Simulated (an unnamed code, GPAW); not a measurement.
# ScBiO₃ with GLLB-SC from a Python script

These are simulated results from GPAW 26.7.0, not measurements. The cell was built from a prototype and was relaxed with r2SCAN in plane waves (unnamed code). It may be hypothetical. All runs are without spin polarisation.

It is cubic, Pm-3m (No. 221); a = 4.038 Å in the conventional setting, 13.17 Å³ an atom. Around Bi lie 12 O at 2.86 Å; around Sc lie 6 O at 2.02 Å; around O lie 2 Sc at 2.02 Å and 4 Bi at 2.86 Å.

GLLB-SC is a model potential. Its fundamental gap is the Kohn-Sham gap plus a derivative discontinuity, which the script evaluates at the band edges among the listed k points. Its total energy isn't variational and serves nothing here.

The script, run.py:

```python
import json
from ase import Atoms
from gpaw import GPAW, PW, FermiDirac

atoms = Atoms(['Bi', 'Sc', 'O', 'O', 'O'],
              cell=[[4.03798251, 0.0, 0.0], [0.0, 4.03798251, 0.0], [0.0, 0.0, 4.03798251]],
              scaled_positions=[[0.0, 0.0, 0.0], [0.5, 0.5, 0.5], [0.5, 0.5, 0.0], [0.5, 0.0, 0.5], [0.0, 0.5, 0.5]],
              pbc=True)
calc = GPAW(mode=PW(400), xc='GLLBSC', kpts={'size': (4, 4, 4), 'gamma': True},
            occupations=FermiDirac(0.02), maxiter=100, legacy_gpaw=True, txt='gpaw.txt')
atoms.calc = calc
res = {'energy': atoms.get_potential_energy(force_consistent=True)}
res['electrons'] = calc.get_number_of_electrons()
res['k'] = calc.get_ibz_k_points().tolist()
res['levels'] = [calc.get_eigenvalues(kpt=i).tolist() for i in range(len(res['k']))]
points = [[0.0, 0.0, 0.0], [0.0, 0.5, 0.0], [0.5, 0.5, 0.0], [0.5, 0.5, 0.5], [-0.015625, -0.5, -0.5], [0.0, 0.0, 0.5]]
bands = calc.fixed_density(kpts=points, symmetry='off', nbands=round(res['electrons']) // 2 + 6, convergence={'bands': -2}, txt='bands.txt')
res['points'] = [bands.get_eigenvalues(kpt=i).tolist() for i in range(len(points))]
homo, lumo = bands.get_homo_lumo()
potential = calc.hamiltonian.xc.response.calculate_discontinuity_potential(homo, lumo)
res['discontinuity'] = bands.hamiltonian.xc.response.calculate_discontinuity(potential)
json.dump(res, open('results.json', 'w'))
print('free energy (eV):', round(res['energy'], 5))
```

Command: `python run.py`.

The log gpaw.txt, trimmed, then the last line on the terminal. An iter line gives the energy in eV and the logarithms of the changes of orbitals (plane waves alone) and density (c: converged):

```
___ ___ ___ _ _ _
 |   |   |_  | | | |

 | | | | | . | | | |

 |__ |  _|___|_____|  26.7.0
 |___|_|

Input parameters:
  kpts: {gamma: True,
         size: (4, 4, 4)}
  maxiter: 100
  mode: {ecut: 400.0,
         name: pw}
  occupations: {fixmagmom: False,
                name: fermi-dirac,
                width: 0.02}
  xc: GLLBSC

System changes: positions, numbers, cell, pbc, initial_charges, initial_magmoms

Initialize ...

species:
  Bi:
    name:    Bismuth
    Z:       83.0
    valence: 15
    core:    68
    charge:  0.0  # [|e|]
    compensation charges:
      type: gauss
      rc: 0.38  # [Å]
      lmax: 2
    cutoffs:
      filter: 2.23  # [Å]
      core: 2.33  # [Å]
    projectors
    | kind |    occ | energy [eV] | rcut [Å] |

    |------|--------|-------------|----------|

    |   6s |  2.000 |     -15.926 |    1.286 |

    |   6p |  3.000 |      -6.531 |    1.275 |

    |   5d | 10.000 |     -28.645 |    1.349 |

    |    s |        |      11.285 |    1.286 |

    |    p |        |      20.681 |    1.275 |

    |    d |        |      -1.433 |    1.349 |

    Using partial waves for Bi as LCAO basis

  Sc:
    name:    Scandium
    Z:       21.0
    valence: 11
    core:    10
    charge:  0.0  # [|e|]
    compensation charges:
      type: gauss
      rc: 0.39  # [Å]
      lmax: 2
    cutoffs:
      filter: 2.14  # [Å]
      core: 1.08  # [Å]
    projectors
    | kind |    occ | energy [eV] | rcut [Å] |

    |------|--------|-------------|----------|

    |   3s |  2.000 |     -54.858 |    1.228 |

    |   4s |  2.000 |      -4.255 |    1.228 |

    |   3p |  6.000 |     -33.283 |    1.281 |

    |   4p |  0.000 |      -1.404 |    1.281 |

    |   3d |  1.000 |      -2.628 |    1.196 |

    |    d |        |      24.584 |    1.196 |

    Using partial waves for Sc as LCAO basis

  O:
    name:    Oxygen
    Z:       8.0
    valence: 6
    core:    2
    charge:  0.0  # [|e|]
    compensation charges:
      type: gauss
      rc: 0.21  # [Å]
      lmax: 2
    cutoffs:
      filter: 1.17  # [Å]
      core: 0.83  # [Å]
    projectors
    | kind |    occ | energy [eV] | rcut [Å] |

    |------|--------|-------------|----------|

    |   2s |  2.000 |     -28.986 |    0.688 |

    |   2p |  4.000 |     -13.358 |    0.598 |

    |    s |        |      -1.774 |    0.688 |

    |    p |        |      13.853 |    0.598 |

    |    d |        |       0.000 |    0.619 |

    Using partial waves for O as LCAO basis

Reference energy: -611562.982395  # eV

Spin-paired calculation

Convergence criteria:
 Maximum [total energy] change in last 3 cyles: 0.0005 eV / valence electron
 Maximum integral of absolute [dens]ity change: 0.0001 electrons / valence electron
 Maximum integral of absolute [eigenst]ate change: 4e-08 eV^2 / valence electron
 Maximum number of scf [iter]ations: 100
 (Square brackets indicate name in SCF output, whereas a 'c' in
 the SCF output indicates the quantity has converged.)

Symmetries present (total): 48

  ( 1  0  0)  ( 1  0  0)  ( 1  0  0)  ( 1  0  0)  ( 1  0  0)  ( 1  0  0)
  ( 0  1  0)  ( 0  1  0)  ( 0  0  1)  ( 0  0  1)  ( 0  0 -1)  ( 0  0 -1)
  ( 0  0  1)  ( 0  0 -1)  ( 0  1  0)  ( 0 -1  0)  ( 0  1  0)  ( 0 -1  0)
[... 25 lines left out ...]
  (-1  0  0)  (-1  0  0)  (-1  0  0)  (-1  0  0)  (-1  0  0)  (-1  0  0)
  ( 0  0  1)  ( 0  0  1)  ( 0  0 -1)  ( 0  0 -1)  ( 0 -1  0)  ( 0 -1  0)
  ( 0  1  0)  ( 0 -1  0)  ( 0  1  0)  ( 0 -1  0)  ( 0  0  1)  ( 0  0 -1)

64 k-points: 4 x 4 x 4 Monkhorst-Pack grid + [1/8,1/8,1/8]
10 k-points in the irreducible part of the Brillouin zone
       k-points in crystal coordinates                weights
   0:     0.00000000    0.00000000    0.00000000          1/64
   1:     0.25000000    0.00000000    0.00000000          6/64
   2:     0.25000000    0.25000000    0.00000000         12/64
   3:     0.25000000    0.25000000    0.25000000          8/64
   4:     0.50000000    0.00000000    0.00000000          3/64
   5:     0.50000000    0.25000000    0.00000000         12/64
   6:     0.50000000    0.25000000    0.25000000         12/64
   7:     0.50000000    0.50000000    0.00000000          3/64
   8:     0.50000000    0.50000000    0.25000000          6/64
   9:     0.50000000    0.50000000    0.50000000          1/64

Wave functions: Plane wave expansion
  Cutoff energy: 400.000 eV
  Number of coefficients (min, max): 1180, 1222
  Pulay-stress correction: 0.000000 eV/Ang^3 (de/decut=0.000000)
  Using FFTW library
  ScaLapack parameters: grid=1x1, blocksize=None
  Wavefunction extrapolation:
    Improved wavefunction reuse through dual PAW basis

Occupation numbers: Fermi-Dirac:
  width: 0.0200  # eV

Eigensolver
   Davidson(niter=2)

Densities:
  Coarse grid: 20*20*20 grid
  Fine grid: 40*40*40 grid
  Total Charge: 0.000000

Density mixing:
  Method: separate
  Backend: msr1
  Linear mixing parameter: 0.05
  old densities: 10
  Width of damping distribution: 1.1
  Damping of long wavelength oscillations: 20

Hamiltonian:
  XC and Coulomb potentials evaluated on a 40*40*40 grid
  Using the GLLBSC Exchange-Correlation functional
  External potential:
    NoExternalPotential

XC parameters: GLLBSC functional being used consists of
  -----------------------------------------------------------------------
  | Weight | Module     | Description                                   |

  -----------------------------------------------------------------------
  |  1.000 | SCREENING  | GGA_X_PBE_SOL with 2 nearest neighbor stencil |

  |  1.000 | RESPONSE   | eps=0.0500 eV                                 |

  |  1.000 | XC         | GGA_C_PBE_SOL with 2 nearest neighbor stencil |

  -----------------------------------------------------------------------

Total number of cores used: 1

Number of atoms: 5
Number of atomic orbitals: 34
Number of bands in calculation: 31
Number of valence electrons: 44
Bands to converge: occupied

... initialized

Initializing position-dependent things.

Density initialized from atomic densities
Creating initial wave functions:
  31 bands from LCAO basis set

   .---------.
  /|         |

 * |         |

 |O|   Sc    |

 | |         |

 | .--O------.
 |/    O    /
 Bi--------*
Positions:
   0 Bi     0.000000    0.000000    0.000000    ( 0.0000,  0.0000,  0.0000)
   1 Sc     2.018991    2.018991    2.018991    ( 0.0000,  0.0000,  0.0000)
   2 O      2.018991    2.018991    0.000000    ( 0.0000,  0.0000,  0.0000)
   3 O      2.018991    0.000000    2.018991    ( 0.0000,  0.0000,  0.0000)
   4 O      0.000000    2.018991    2.018991    ( 0.0000,  0.0000,  0.0000)

Unit cell:
           periodic     x           y           z      points  spacing
  1. axis:    yes    4.037983    0.000000    0.000000    20     0.2019
  2. axis:    yes    0.000000    4.037983    0.000000    20     0.2019
  3. axis:    yes    0.000000    0.000000    4.037983    20     0.2019

  Lengths:   4.037983   4.037983   4.037983
  Angles:   90.000000  90.000000  90.000000

Effective grid spacing dv^(1/3) = 0.2019

iter:   1   -48.230834
iter:   2   -43.458922   -0.76  -0.85
iter:   3   -31.142466   +0.15  -0.90
iter:   4   -31.356054   -0.89  -1.40
iter:   5   -30.989171   -1.12  -1.45
iter:   6   -29.953168   -1.49  -1.44
iter:   7   -29.814851   -1.87  -2.24
iter:   8   -29.924453   -2.65  -2.59
iter:   9   -29.878414   -3.58  -3.01
iter:  10   -29.902143   -4.30  -3.22
iter:  11   -29.895199   -4.78  -3.74
iter:  12   -29.897579c  -5.54  -3.89
iter:  13   -29.896559c  -6.00  -4.17c
iter:  14   -29.897703c  -6.55  -4.48c
iter:  15   -29.896075c  -7.13  -4.38c
iter:  16   -29.895733c  -7.37  -4.89c
iter:  17   -29.895681c  -7.87c -5.74c

Converged after 17 iterations.

Energy contributions relative to reference atoms: (reference = -611562.982395)

Kinetic:        +59.597408
Potential:      -49.215640
External:        +0.000000
XC:             -38.484216
Entropy (-ST):   +0.000000
Local:           -1.793233
SIC:             +0.000000
--------------------------
Free energy:    -29.895681
Extrapolated:   -29.895681

GLLBSC response reference energy: 4.22653 eV (from HOMO)

Showing only first 2 kpts
 Kpt  Band  Eigenvalues  Occupancy
  0    20      3.97326    2.00000
  0    21      3.97326    2.00000
  0    22     10.05378    0.00000
  0    23     10.05378    0.00000

  1    20      3.89671    2.00000
  1    21      3.89671    2.00000
  1    22      7.92909    0.00000
  1    23      9.43513    0.00000

Fermi level: 5.02786

Gap: 1.833 eV
Transition (v -> c):
  (s=0, k=7, n=21, [0.50, 0.50, 0.00]) -> (s=0, k=4, n=22, [0.50, 0.00, 0.00])
Direct/indirect transitions are different
Direct gap: 2.164 eV
Transition at: (s=0, k=4, n=21, [0.50, 0.00, 0.00])

free energy (eV): -29.89568
```

The gap in the log is over the mesh alone; results.json adds the listed points. GLLB-SC gives a gap of 2.57 eV (1.833 eV Kohn-Sham over the listed points plus 0.738 eV discontinuity). On the same cell, plane-wave PBE (unnamed code, 6×6×6 k points and the special points) gives a gap of 0.81 eV and r2SCAN a gap of 1.15 eV; on shared hosts these took about 2.5 and 5.7 core-seconds on the 5-atom cell. Spin-orbit coupling, left out in all these runs, can cut or reorder the gap by tenths of an eV, up to about 1 eV with Pb or Bi.

Spin-orbit coupling is left out; in compounds of Pb, Bi, Tl or Hg it can lower a gap by up to about 1 eV, split its edges or invert the bands.
